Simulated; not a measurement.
# TePb2Se (ordered alloy on rocksalt lattice): from bands to localised orbitals, part 3 of 3

Where do the localised orbitals of TePb2Se (ordered alloy on rocksalt lattice) sit, how far are they spread, and how do the settings change that? The runs, in order: PBE, anion s p, 4×4×4; PBE, anion s p, 6×6×6; PBE, anion p, 4×4×4; PBE, all s p, disentangled, 4×4×4; r2SCAN, anion s p, 4×4×4; r2SCAN, all s p, disentangled, 4×4×4; r2SCAN, anion p, 4×4×4; HSE06, anion s p, 4×4×4; HSE06, anion p, 4×4×4 (level, trial orbitals, Wannier mesh).

Plane waves, PAW; no spin-orbit coupling unless a run is so named. The steps go on from the part before.

## Step 6: r2SCAN, anion s p, 4×4×4

Contents of input.yaml:

```yaml
crystal:
  lattice:
    - [2.2473629599, 1.29751561, 7.3321901294]
    - [-2.2473629599, 1.29751561, 7.3321901294]
    - [0.0, -2.5950312196, 7.3321901295]
  atoms:
    - { symbol: Se, position: [1.0, 0.0, 0.0] }
    - { symbol: Te, position: [0.5, 0.5, 0.5] }
    - { symbol: Pb, position: [0.255404984, 0.255404984, 0.255404984] }
    - { symbol: Pb, position: [0.744595016, 0.744595016, 0.744595016] }
kpoints:
  mp_grid: { grid: [6, 6, 6] }
  band_path:
    path:
      - [[0.0, 0.0, 0.0], [0.5, 0.5, 0.5], [0.8124564104204, 0.1875435895796, 0.5]]
      - [[0.5, -0.1875435895796, 0.1875435895796], [0.5, 7.588316937894e-17, 3.444211519592e-17], [0.0, 0.0, 0.0], [0.3437717947898, -0.3437717947898, -3.996584409121e-18]]
      - [[0.6562282052102, -1.622879644034e-17, 0.3437717947898], [0.5, -1.416713730604e-16, 0.5], [0.0, 0.0, 0.0]]
    npoints: 10
hamiltonian:
  xc: r2scan
scf:
  occupations: { method: fixed }
  n_extra_bands: 6
output:
  forces: false
  stress: false
  eigenvalues: true
  wannier:
    kmesh: [4, 4, 4]
    projections: [{ species: Se, l: s, shell: 4 }, { species: Se, l: p, shell: 4 }]
    minimise: true
    write_hr: true
    conv_tol: 1.0e-08
    max_iter: 3000
```

Started as:

```console
dft run input.yaml --threads 4 --pin off --max-ram 3686MiB --backend cpu --events-out ev --progress --plain --runs-dir out
```

Standard output (excerpt; [...] marks lines left out):

```text
Warning: RAYON_NUM_THREADS=4 ignored (pool sized by the plan → 4); use --threads N
[...]
scf.n_extra_bands = 6 over 30 filled bands (N_el = 60.0): the run solves 36 bands
[...]
Pseudopotentials: kind: paw
Pseudopotential: Se, paw, valence charge 16, recommended cutoff 500 eV (meta_gga), Se.paw
Pseudopotential: Te, paw, valence charge 16, recommended cutoff 500 eV (meta_gga), Te.paw
[...]
SCF converged after 6 iterations
Free energy (F): -36316.987689 eV
[...]
E sigma→0 (E₀):  -36316.987689 eV
Fermi energy:    8.240779 eV
[...]
--- Band table (eV; the first three rows and the last of 32) ---
[...]
Wannier search: line search 1 of at most 3000: gauge-dependent spread (as the search counts it) 1.9263049 Å², largest recent change 7.1e-2 Å² and fall left 1.2e-3 Å² against conv_tol 1.0e-8 Å², 0 stops escaped
```

Run time: 18 s. Hardware: 4 threads of Arm Neoverse N1, shared host; peak memory 0.81 GiB.

wannier.win names the bands that the functions span: 21, combinations of 25-30 (counted from 1; 30 are filled). Combinations are drawn from entangled bands, so such a model needn't follow any one band.

The head of wannier.spreads.toml:

```toml
omega_i_ang2 = 17.26457805570047
omega_d_ang2 = 0.03095260724524782
omega_od_ang2 = 1.2971388238858377
omega_total_ang2 = 18.592669486831554
least_projectability = 0.5536225510207384
b_vectors_match_mmn = true
n_iter = 40
converged = true
rejected_fitted_steps = 1
```

The functions (centres in Å, on-site energies from the top of the filled bands):

```tsv
n	x	y	z	spread (Å²)	on-site (eV)	nearest atoms	distance (Å)
1	1.871	1.080	7.151	4.942	-4.659	Se1	0.47
2	2.247	1.298	7.842	3.765	-6.675	Se1	0.51
3	2.624	1.080	7.151	4.942	-4.659	Se1	0.47
4	2.247	1.732	7.151	4.942	-4.659	Se1	0.47
```

Along the path each interpolated band stays within 0.01, 0.83, 0.49, 0.69 eV of the nearest computed level, from the lowest band up.

## Step 7: r2SCAN, all s p, disentangled, 4×4×4

input.yaml: that of step 6 with these lines changed.

```diff
@@ -22,3 +22,3 @@
   occupations: { method: fixed }
-  n_extra_bands: 6
+  n_extra_bands: 16
 output:
@@ -29,3 +29,9 @@
     kmesh: [4, 4, 4]
-    projections: [{ species: Se, l: s, shell: 4 }, { species: Se, l: p, shell: 4 }]
+    projections:
+      - { species: Se, l: s, shell: 4 }
+      - { species: Se, l: p, shell: 4 }
+      - { species: Pb, l: s, shell: 6 }
+      - { species: Pb, l: p, shell: 6 }
+      - { species: Te, l: s, shell: 5 }
+      - { species: Te, l: p, shell: 5 }
     minimise: true
@@ -34 +40,2 @@
     max_iter: 3000
+    disentanglement: { window: [-17.76, 25.13], frozen_window: [0.24, 10.63] }
```

Started as:

```console
dft run input.yaml --threads 4 --pin off --max-ram 3686MiB --backend cpu --events-out ev --progress --plain --runs-dir out
```

Standard output (excerpt; [...] marks lines left out):

```text
Warning: RAYON_NUM_THREADS=4 ignored (pool sized by the plan → 4); use --threads N
[...]
scf.n_extra_bands = 16 over 30 filled bands (N_el = 60.0): the run solves 46 bands
[...]
[... 3 set-up lines as earlier in the session ...]
Pseudopotential: Pb, paw, valence charge 14, recommended cutoff 500 eV (meta_gga), Pb.paw
Functional definition: r2SCAN
[...]
Crystal: 4 atoms, lattice volume = 128.283 Å³
[...]
SCF converged after 7 iterations
Free energy (F): -36316.987689 eV
[...]
E sigma→0 (E₀):  -36316.987689 eV
Fermi energy:    8.240810 eV
[...]
--- Band table (eV; the first three rows and the last of 32) ---
[...]
Wannier search: line search 1 of at most 3000: gauge-dependent spread (as the search counts it) 10.8470133 Å², largest recent change 2.3e0 Å² and fall left 4.8e-3 Å² against conv_tol 1.0e-8 Å², 0 stops escaped
WARN: <dir> by an estimate from the overlaps, the levels of the selected subspace lie 0.024 eV from the frozen bands on average, midway between mesh points. Up to 0.02 eV counts as a good interpolation. More projections, another frozen window or a finer output.wannier.kmesh can bring them closer
```

Run time: 54 s. Hardware: 4 threads of Arm Neoverse N1, shared host; peak memory 0.9 GiB.

The windows are typed on the program's own energy scale, on which the last band filled by count tops at 8.24 eV.

The head of wannier.spreads.toml:

```toml
omega_i_ang2 = 23.190300142622505
omega_d_ang2 = 0.0012348515543195388
omega_od_ang2 = 5.552634065701389
omega_total_ang2 = 28.744169059878214
least_projectability = 0.9506347794522173
b_vectors_match_mmn = true
n_iter = 65
converged = true
rejected_fitted_steps = 1
dis_converged = true
dis_n_iter = 146
dis_n_moved = 0
dis_level_miss = 0.023799030357549024
```

The functions (centres in Å, on-site energies from the top of the filled bands):

```tsv
n	x	y	z	spread (Å²)	on-site (eV)	nearest atoms	distance (Å)
1	1.829	1.539	7.510	1.325	-3.638	Se1	0.51
2	2.247	1.298	6.800	1.318	-3.944	Se1	0.53
3	2.665	1.539	7.510	1.325	-3.638	Se1	0.51
4	2.247	0.815	7.510	1.325	-3.638	Se1	0.51
5	0.538	-0.310	5.390	2.117	-0.351	Pb3	0.66
6	-0.538	0.310	16.607	2.115	-0.360	Pb4	0.66
7	0.000	0.000	6.270	2.061	-0.495	Pb3	0.65
8	-0.538	-0.310	5.390	2.117	-0.351	Pb3	0.66
9	0.000	0.621	5.390	2.117	-0.351	Pb3	0.66
10	0.000	0.000	15.726	2.066	-0.475	Pb4	0.65
11	0.538	0.310	16.607	2.115	-0.360	Pb4	0.66
12	0.000	-0.621	16.607	2.115	-0.360	Pb4	0.66
13	-0.486	-0.281	10.799	1.663	-2.801	Te2	0.60
14	0.000	0.000	11.596	1.640	-2.891	Te2	0.60
15	0.486	-0.281	10.798	1.663	-2.801	Te2	0.60
16	0.000	0.561	10.799	1.663	-2.801	Te2	0.60
```

Along the path each interpolated band stays within 0.18, 0.18, 0.01, 0.01, 0.02, 0.02, 0.05, 0.02, 0.04, 0.03, 0.21, 0.27 and so on, 0.69 at most for the rest, eV of the nearest computed level, from the lowest band up; bands outside the frozen window needn't match, and between the mesh's points a coarse mesh lets the others stray too.

## Step 8: r2SCAN, anion p, 4×4×4

input.yaml: that of step 7 with these lines changed.

```diff
@@ -22,3 +22,3 @@
   occupations: { method: fixed }
-  n_extra_bands: 16
+  n_extra_bands: 6
 output:
@@ -29,9 +29,3 @@
     kmesh: [4, 4, 4]
-    projections:
-      - { species: Se, l: s, shell: 4 }
-      - { species: Se, l: p, shell: 4 }
-      - { species: Pb, l: s, shell: 6 }
-      - { species: Pb, l: p, shell: 6 }
-      - { species: Te, l: s, shell: 5 }
-      - { species: Te, l: p, shell: 5 }
+    projections: [{ species: Se, l: p, shell: 4 }]
     minimise: true
@@ -40,2 +34 @@
     max_iter: 3000
-    disentanglement: { window: [-17.76, 25.13], frozen_window: [0.24, 10.63] }
```

Started as:

```console
dft run input.yaml --threads 4 --pin off --max-ram 3686MiB --backend cpu --events-out ev --progress --plain --runs-dir out
```

Standard output (excerpt; [...] marks lines left out):

```text
Warning: RAYON_NUM_THREADS=4 ignored (pool sized by the plan → 4); use --threads N
[...]
scf.n_extra_bands = 6 over 30 filled bands (N_el = 60.0): the run solves 36 bands
[...]
[... 3 set-up lines as earlier in the session ...]
[...]
SCF converged after 6 iterations
Free energy (F): -36316.987689 eV
[...]
E sigma→0 (E₀):  -36316.987689 eV
Fermi energy:    8.240779 eV
[...]
--- Band table (eV; the first three rows and the last of 32) ---
[...]
Wannier search: line search 1 of at most 3000: gauge-dependent spread (as the search counts it) 0.4408428 Å², largest recent change 4.3e-2 Å² and fall left 1.0e-2 Å² against conv_tol 1.0e-8 Å², 0 stops escaped
```

It took 17 s on 4 threads of Arm Neoverse N1, shared host; peak memory 0.81 GiB.

wannier.win names the bands that the functions span: combinations of 25-30 (counted from 1; 30 are filled). Combinations are drawn from entangled bands, so such a model needn't follow any one band.

The head of wannier.spreads.toml:

```toml
omega_i_ang2 = 16.81475104569784
omega_d_ang2 = 0.0000000000000000016253611727992905
omega_od_ang2 = 0.2543165012183635
omega_total_ang2 = 17.0690675469162
least_projectability = 0.5536225510207381
b_vectors_match_mmn = true
n_iter = 21
converged = true
rejected_fitted_steps = 0
```

The functions (centres in Å, on-site energies from the top of the filled bands):

```tsv
n	x	y	z	spread (Å²)	on-site (eV)	nearest atoms	distance (Å)
1	2.247	1.298	7.332	5.690	-2.613	Se1	0.00
2	2.247	1.298	7.332	5.690	-2.613	Se1	0.00
3	2.247	1.298	7.332	5.690	-2.613	Se1	0.00
```

Along the path each interpolated band stays within 0.84, 0.50, 0.69 eV of the nearest computed level, from the lowest band up.

## Step 9: HSE06, anion s p, 4×4×4

Contents of input.yaml:

```yaml
crystal:
  lattice:
    - [2.2473629599, 1.29751561, 7.3321901294]
    - [-2.2473629599, 1.29751561, 7.3321901294]
    - [0.0, -2.5950312196, 7.3321901295]
  atoms:
    - { symbol: Se, position: [1.0, 0.0, 0.0] }
    - { symbol: Te, position: [0.5, 0.5, 0.5] }
    - { symbol: Pb, position: [0.255404984, 0.255404984, 0.255404984] }
    - { symbol: Pb, position: [0.744595016, 0.744595016, 0.744595016] }
kpoints:
  mp_grid: { grid: [4, 4, 4] }
  band_path:
    path:
      - [0.0, 0.0, 0.0]
      - [0.5, 0.5, 0.5]
      - [0.8124564104, 0.1875435896, 0.5]
      - [0.5, -0.1875435896, 0.1875435896]
      - [0.5, 0.0, 0.0]
      - [0.3437717948, -0.3437717948, 0.0]
      - [0.6562282052, 0.0, 0.3437717948]
      - [0.5, 0.0, 0.5]
      - [0.0, 0.5, 0.5]
    npoints: 1
hamiltonian:
  xc: hse06
scf:
  occupations: { method: fixed }
  n_extra_bands: 6
output:
  forces: false
  stress: false
  eigenvalues: true
  wannier:
    kmesh: [4, 4, 4]
    projections: [{ species: Se, l: s, shell: 4 }, { species: Se, l: p, shell: 4 }]
    minimise: true
    write_hr: true
    conv_tol: 1.0e-08
    max_iter: 3000
```

Started as:

```console
dft run input.yaml --threads 4 --pin off --max-ram 3686MiB --backend cpu --events-out ev --progress --plain --runs-dir out
```

Standard output (excerpt; [...] marks lines left out):

```text
Warning: RAYON_NUM_THREADS=4 ignored (pool sized by the plan → 4); use --threads N
[...]
scf.n_extra_bands = 6 over 30 filled bands (N_el = 60.0): the run solves 36 bands
[...]
[... 4 set-up lines as earlier in the session ...]
[...]
Free energy (F): -36277.009831 eV
Frozen-core exchange: fock
[...]
E sigma→0 (E₀):  -36277.009831 eV
Fermi energy:    8.106976 eV
[...]
--- Band table (eV; the first three rows and the last of 13) ---
[...]
Wannier search: line search 1 of at most 3000: gauge-dependent spread (as the search counts it) 1.9993546 Å², largest recent change 7.4e-2 Å² and fall left 1.1e-3 Å² against conv_tol 1.0e-8 Å², 0 stops escaped
```

Run time: 6.4 min. Hardware: 4 threads of Arm Neoverse N1, shared host; peak memory 2.8 GiB.

wannier.win names the bands that the functions span: 21, combinations of 25-30 (counted from 1; 30 are filled). Combinations are drawn from entangled bands, so such a model needn't follow any one band.

The head of wannier.spreads.toml:

```toml
omega_i_ang2 = 17.965746624245313
omega_d_ang2 = 0.033435974866504695
omega_od_ang2 = 1.3870186445471078
omega_total_ang2 = 19.386201243658924
least_projectability = 0.5398319661493668
b_vectors_match_mmn = true
n_iter = 30
converged = true
rejected_fitted_steps = 1
```

The functions (centres in Å, on-site energies from the top of the filled bands):

```tsv
n	x	y	z	spread (Å²)	on-site (eV)	nearest atoms	distance (Å)
1	1.873	1.081	7.151	5.132	-4.984	Se1	0.47
2	2.247	1.298	7.842	3.991	-7.294	Se1	0.51
3	2.622	1.081	7.151	5.132	-4.984	Se1	0.47
4	2.247	1.730	7.151	5.132	-4.984	Se1	0.47
```

## Step 10: HSE06, anion p, 4×4×4

input.yaml: that of step 9 with these lines changed.

```diff
@@ -35,3 +35,3 @@
     kmesh: [4, 4, 4]
-    projections: [{ species: Se, l: s, shell: 4 }, { species: Se, l: p, shell: 4 }]
+    projections: [{ species: Se, l: p, shell: 4 }]
     minimise: true
```

Started as:

```console
dft run input.yaml --threads 4 --pin off --max-ram 3686MiB --backend cpu --events-out ev --progress --plain --runs-dir out
```

Standard output (excerpt; [...] marks lines left out):

```text
Warning: RAYON_NUM_THREADS=4 ignored (pool sized by the plan → 4); use --threads N
[...]
scf.n_extra_bands = 6 over 30 filled bands (N_el = 60.0): the run solves 36 bands
[...]
[... 4 set-up lines as earlier in the session ...]
[...]
Free energy (F): -36277.009831 eV
Frozen-core exchange: fock
[...]
E sigma→0 (E₀):  -36277.009831 eV
Fermi energy:    8.106976 eV
[...]
--- Band table (eV; the first three rows and the last of 13) ---
[...]
Wannier search: line search 1 of at most 3000: gauge-dependent spread (as the search counts it) 0.5237021 Å², largest recent change 4.2e-2 Å² and fall left 7.7e-3 Å² against conv_tol 1.0e-8 Å², 0 stops escaped
```

Run time: 6.5 min. Hardware: 4 threads of Arm Neoverse N1, shared host; peak memory 2.8 GiB.

wannier.win names the bands that the functions span: combinations of 25-30 (counted from 1; 30 are filled). Combinations are drawn from entangled bands, so such a model needn't follow any one band.

The head of wannier.spreads.toml:

```toml
omega_i_ang2 = 17.495653376378236
omega_d_ang2 = 0.00000000000000000005451040473489714
omega_od_ang2 = 0.31466287694066974
omega_total_ang2 = 17.810316253318906
least_projectability = 0.539831966149366
b_vectors_match_mmn = true
n_iter = 21
converged = true
rejected_fitted_steps = 0
```

The functions (centres in Å, on-site energies from the top of the filled bands):

```tsv
n	x	y	z	spread (Å²)	on-site (eV)	nearest atoms	distance (Å)
1	2.247	1.298	7.332	5.937	-2.876	Se1	0.00
2	2.247	1.298	7.332	5.937	-2.876	Se1	0.00
3	2.247	1.298	7.332	5.937	-2.876	Se1	0.00
```

## Step 11: All runs side by side

```tsv
run	functions	total spread (Å²)	invariant part (Å²)	mean spread (Å²)	largest miss of a band (eV)	time
PBE, anion s p, 4×4×4	4	18.811	17.502	4.703	0.84	9.8 s
PBE, anion s p, 6×6×6	4	25.372	23.966	6.343	0.78	14 s
PBE, anion p, 4×4×4	3	17.287	17.047	5.762	0.85	9.8 s
PBE, all s p, disentangled, 4×4×4	16	28.575	23.024	1.786	0.69	35 s
r2SCAN, anion s p, 4×4×4	4	18.593	17.265	4.648	0.83	18 s
r2SCAN, all s p, disentangled, 4×4×4	16	28.744	23.190	1.797	0.69	54 s
r2SCAN, anion p, 4×4×4	3	17.069	16.815	5.690	0.84	17 s
HSE06, anion s p, 4×4×4	4	19.386	17.966	4.847	not checked	6.4 min
HSE06, anion p, 4×4×4	3	17.810	17.496	5.937	not checked	6.5 min
```

## Step 12: Results

This closing draws on all 3 parts.

| quantity | value |
| --- | --- |
| total spread, PBE, anion s p, 4×4×4 | 18.81 Å² over 4 functions |
| total spread, PBE, anion s p, 6×6×6 | 25.37 Å² over 4 functions |
| total spread, PBE, anion p, 4×4×4 | 17.29 Å² over 3 functions |
| total spread, PBE, all s p, disentangled, 4×4×4 | 28.57 Å² over 16 functions |
| total spread, r2SCAN, anion s p, 4×4×4 | 18.59 Å² over 4 functions |
| total spread, r2SCAN, all s p, disentangled, 4×4×4 | 28.74 Å² over 16 functions |
| total spread, r2SCAN, anion p, 4×4×4 | 17.07 Å² over 3 functions |
| total spread, HSE06, anion s p, 4×4×4 | 19.39 Å² over 4 functions |
| total spread, HSE06, anion p, 4×4×4 | 17.81 Å² over 3 functions |
| centres of the first set | 0.47 to 0.51 Å from the nearest atom |

**Reading.** With PBE, anion s p, 4×4×4 the 4 functions move off the atoms, with a mean spread of 4.70 Å²; 93 % of the total is gauge invariant. The total spread goes from 18.81 Å² on 4×4×4 to 25.37 Å² on 6×6×6: finite differences in k understate it on coarse meshes, while the largest miss of a band goes from 0.84 to 0.78 eV. On one set and mesh the functional gives 18.81 (PBE), 18.59 (r2SCAN), 19.39 (HSE06) Å². The disentangled models miss some band by up to 0.7 eV, which may lie outside their frozen windows.
